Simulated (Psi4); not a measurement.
# M06-L/def2-SVP (core potential) run of WCl4O (SMILES O=[W](Cl)(Cl)(Cl)Cl)

What is the vertical ionisation energy of WCl4O at M06-L/def2-SVP (core potential)? 

The calculation is run with Psi4 1.11.

## Step 1: The structure to begin with

WCl4O has 6 atoms, charge 0, and is taken as a singlet. SMILES: `O=[W](Cl)(Cl)(Cl)Cl`. The coordinates come from a PBE0-D4/def2-TZVP relaxation.

Bond lengths: O1–W2 1.668 Å, W2–Cl3 2.287 Å, W2–Cl4 2.287 Å, W2–Cl5 2.287 Å, W2–Cl6 2.287 Å. Angles: O1–W2–Cl3 104.0°, O1–W2–Cl4 103.9°, O1–W2–Cl5 103.9°, O1–W2–Cl6 103.9°, Cl3–W2–Cl4 152.1°, Cl3–W2–Cl5 86.7°, Cl3–W2–Cl6 86.7°, Cl4–W2–Cl5 86.7°, Cl4–W2–Cl6 86.7°, Cl5–W2–Cl6 152.1°.

## Step 2: The energy at M06-L/def2-SVP (core potential)

Input file input.json:

```json
{
  "schema_name": "qcschema_input",
  "schema_version": 1,
  "molecule": {
    "schema_name": "qcschema_molecule",
    "schema_version": 2,
    "symbols": ["O", "W", "Cl", "Cl", "Cl", "Cl"],
    "geometry": [-0.01899175, -3.301635, 0.35245282, -0.00096376, -0.16831791, 0.0179713, 3.61935465, 1.07321326, 2.02633443, -3.6093958, 0.66234901, -2.21160318, 2.13384095, 0.47139218, -3.68543837, -2.12386319, 1.26301735, 3.50028301],
    "molecular_charge": 0,
    "molecular_multiplicity": 1,
    "fix_symmetry": "c1",
    "fix_com": true,
    "fix_orientation": true
  },
  "driver": "energy",
  "model": {
    "method": "m06-l",
    "basis": "def2-SVP"
  },
  "keywords": {
    "puream": true,
    "e_convergence": 1e-09,
    "d_convergence": 1e-08,
    "scf_type": "pk",
    "dft_radial_points": 99,
    "dft_spherical_points": 590,
    "scf_properties": ["QUADRUPOLE", "LOWDIN_CHARGES", "MULLIKEN_CHARGES"]
  }
}
```

Launch:

```bash
$ psi4 --qcschema input.json -n 1 --memory 2200MB
```

stdout:

```text
[...]
    !!!  WARNING: ECP capability is in beta. Please check occupations closely.  !!!
[...]
  Running in c1 symmetry.
[...]
  Nuclear repulsion =  611.276188651592065
[...]
  Multiplicity = 1
[...]
  Nalpha       = 45
  Nbeta        = 45
[...]
    Number of basis functions: 118
[...]
   @RKS iter   1: -1982.01758351380863    1.19076e-01   1.06783e-02 DIIS/ADIIS
[...]
   @RKS iter  16: -1982.77684960885108   -3.86535e-12   2.48211e-09 DIIS
[...]
    Orbital Energies [Eh]
    ---------------------
    Doubly Occupied:
       1A   -101.169457     2A   -101.169441     3A   -101.169426
       4A   -101.169420     5A    -19.068726     6A     -9.439931
       7A     -9.439929     8A     -9.439924     9A     -9.439923
      10A     -7.148772    11A     -7.148759    12A     -7.148753
      13A     -7.148749    14A     -7.144065    15A     -7.144058
      16A     -7.144053    17A     -7.144050    18A     -7.143943
      19A     -7.143940    20A     -7.143936    21A     -7.143934
      22A     -3.066936    23A     -1.748725    24A     -1.731825
      25A     -1.731824    26A     -0.965316    27A     -0.829098
      28A     -0.807697    29A     -0.803478    30A     -0.803470
      31A     -0.448271    32A     -0.443948    33A     -0.443946
      34A     -0.434029    35A     -0.427888    36A     -0.411865
[...]
  @RKS Final Energy: -1982.77684960885108
   => Energetics <=
    Nuclear Repulsion Energy =            611.2761886515920651
    One-Electron Energy =               -3975.7956884894128962
    Two-Electron Energy =                1511.0385196966044532
    DFT Exchange-Correlation Energy =    -129.2958694676344464
    Empirical Dispersion Energy =           0.0000000000000000
    VV10 Nonlocal Energy =                  0.0000000000000000
    Total Energy =                      -1982.7768496088510801
[...]
 Multipole Moments:
 ------------------------------------------------------------------------------------
     Multipole            Electronic (a.u.)      Nuclear  (a.u.)        Total (a.u.)
 ------------------------------------------------------------------------------------
 L = 1.  Multiply by 2.5417464519 to convert [e a0] to [Debye]
 Dipole X            :         -0.1723806            0.1734957            0.0011151
 Dipole Y            :        -30.0315904           30.2199899            0.1883995
 Dipole Z            :          3.2058809           -3.2259891           -0.0201082
 Magnitude           :                                                    0.1894728
 L = 2.  Multiply by 1.3450342976 to convert [e a0^2] to [Debye ang]
 Quadrupole XX       :       -658.7468678          598.2590474          -60.4878203
 Quadrupole XY       :          2.6129440           -2.6060860            0.0068579
[...]
  Mulliken Charges: (a.u.)
   Center  Symbol    Alpha    Beta     Spin     Total
       1     O     4.12090  4.12090  0.00000 -0.24181
       2     W     6.37798  6.37798  0.00000  1.24405
       3    CL     8.62527  8.62527  0.00000 -0.25055
       4    CL     8.62528  8.62528  0.00000 -0.25055
       5    CL     8.62528  8.62528  0.00000 -0.25057
       6    CL     8.62529  8.62529  0.00000 -0.25057
   Total alpha = 45.00000, Total beta = 45.00000, Total charge = -0.00000
  Lowdin Charges: (a.u.)
   Center  Symbol    Alpha    Beta     Spin     Total
[...]
```

The result, in JSON:

```text
{
 "driver": "energy",
 "model": {
  "method": "m06-l",
  "basis": "def2-SVP"
 },
 "success": true,
 "return_result": -1982.776849608851,
 "properties": {
  "calcinfo_nbasis": 118,
  "calcinfo_nmo": 118,
  "calcinfo_nalpha": 45,
  "calcinfo_nbeta": 45,
  "calcinfo_natom": 6,
  "nuclear_repulsion_energy": 611.2761886515921,
  "return_energy": -1982.776849608851,
  "scf_one_electron_energy": -3975.795688489413,
  "scf_two_electron_energy": 1511.0385196966045,
  "scf_xc_energy": -129.29586946763445,
  "scf_dipole_moment": [0.0011151185731694824, 0.18839948787987737, -0.020108173679260766],
  "scf_total_energy": -1982.776849608851,
  "scf_iterations": 16
 }
}
```

Run time: 71 s. Hardware: 1 thread of Intel Xeon Platinum 8259CL at 2.50GHz (Skylake/Cascade Lake), shared host; peak memory 0.68 GiB.

## Step 3: The doublet cation

Input file cl4ow.xyz:

```xyz
6
Cl4OW
O     -0.010050    -1.747150     0.186510
W     -0.000510    -0.089070     0.009510
Cl     1.915280     0.567920     1.072290
Cl    -1.910010     0.350500    -1.170330
Cl     1.129180     0.249450    -1.950250
Cl    -1.123900     0.668360     1.852270
```

Input file cl4ow_ase.py:

```python
import numpy as np
from ase.calculators.psi4 import Psi4
from ase.io import read

a = read('cl4ow.xyz')
calc = Psi4(atoms=a, method='m06-l', basis='def2-SVP', memory='2200MB', num_threads=1, charge=1, multiplicity=2, label='calc', reference='uks')
calc.psi4.set_options({'puream': True, 'e_convergence': 1e-09, 'd_convergence': 1e-08, 'scf_type': 'pk', 'dft_radial_points': 99, 'dft_spherical_points': 590, 'maxiter': 100})
a.calc = calc

print(f'energy: {a.get_potential_energy():.6f} eV')
```

Launch:

```bash
$ python cl4ow_ase.py
```

calc.dat:

```text
[...]
    !!!  WARNING: ECP capability is in beta. Please check occupations closely.  !!!
[...]
  Running in c1 symmetry.
[...]
  Nuclear repulsion =  611.276188558366357
[...]
  Multiplicity = 2
[...]
  Nalpha       = 45
  Nbeta        = 44
[...]
    Number of basis functions: 118
[...]
   @UKS iter   1: -1981.62935800538958    5.29662e-01   1.05076e-02 DIIS/ADIIS
[...]
   @UKS iter  19: -1982.37861715813801   -4.77485e-12   6.24687e-09 DIIS
[...]
   @S^2 Observed:                7.549973517E-01
[...]
    Orbital Energies [Eh]
    ---------------------
    Alpha Occupied:
       1A   -101.397789     2A   -101.397774     3A   -101.397758
       4A   -101.397753     5A    -19.265877     6A     -9.665995
       7A     -9.665994     8A     -9.665989     9A     -9.665987
      10A     -7.375451    11A     -7.375443    12A     -7.375438
      13A     -7.375435    14A     -7.373711    15A     -7.373699
      16A     -7.373692    17A     -7.373689    18A     -7.368495
      19A     -7.368493    20A     -7.368489    21A     -7.368487
      22A     -3.264887    23A     -1.944884    24A     -1.931313
      25A     -1.931312    26A     -1.155827    27A     -1.048150
      28A     -1.027179    29A     -1.023092    30A     -1.023085
      31A     -0.647864    32A     -0.641011    33A     -0.639583
      34A     -0.639580    35A     -0.627849    36A     -0.624324
[...]
  @UKS Final Energy: -1982.37861715813801
   => Energetics <=
    Nuclear Repulsion Energy =            611.2761885583663570
    One-Electron Energy =               -3956.5682528494039616
    Two-Electron Energy =                1491.7921088306884485
    DFT Exchange-Correlation Energy =    -128.8786616977889139
    Empirical Dispersion Energy =           0.0000000000000000
    VV10 Nonlocal Energy =                  0.0000000000000000
    Total Energy =                      -1982.3786171581380131
[...]
 Multipole Moments:
 ------------------------------------------------------------------------------------
     Multipole            Electronic (a.u.)      Nuclear  (a.u.)        Total (a.u.)
 ------------------------------------------------------------------------------------
 L = 1.  Multiply by 2.5417464519 to convert [e a0] to [Debye]
 Dipole X            :         -0.1129526            0.1162616            0.0033090
 Dipole Y            :        -19.6933184           20.2699371            0.5766187
 Dipole Z            :          2.1023931           -2.1639558           -0.0615627
 Magnitude           :                                                    0.5799052
[...]
```

Standard output:

```text
energy: -53943.269798 eV
```

Run time: 1.9 min. Hardware: 1 thread of Intel Xeon Platinum 8259CL at 2.50GHz (Skylake/Cascade Lake), shared host; peak memory 0.7 GiB.

## Step 4: What came out

Level: M06-L/def2-SVP (core potential).

```
                                          quantity           value
                       singlet WCl4O: total energy  -1982.77685 Eh
                      singlet WCl4O: dipole moment          0.48 D
                        singlet WCl4O: HOMO energy        -8.07 eV
                        singlet WCl4O: LUMO energy        -5.71 eV
                      singlet WCl4O: HOMO–LUMO gap         2.36 eV
                      doublet cation: total energy  -1982.37862 Eh
doublet cation: HOMO energy (highest over α and β)       -14.17 eV
 doublet cation: LUMO energy (lowest over α and β)       -13.56 eV
                              doublet cation: ⟨S²⟩           0.755
vertical ionisation energy (to the doublet cation)       10.836 eV
```

**Reading.** The vertical ionisation energy comes to 10.84 eV (1046 kJ/mol). −ε(HOMO) before ionisation, 8.07 eV, is 2.77 eV below this ionisation energy. Mulliken charges (singlet WCl4O) run from -0.25 on Cl5 to +1.24 on W2.
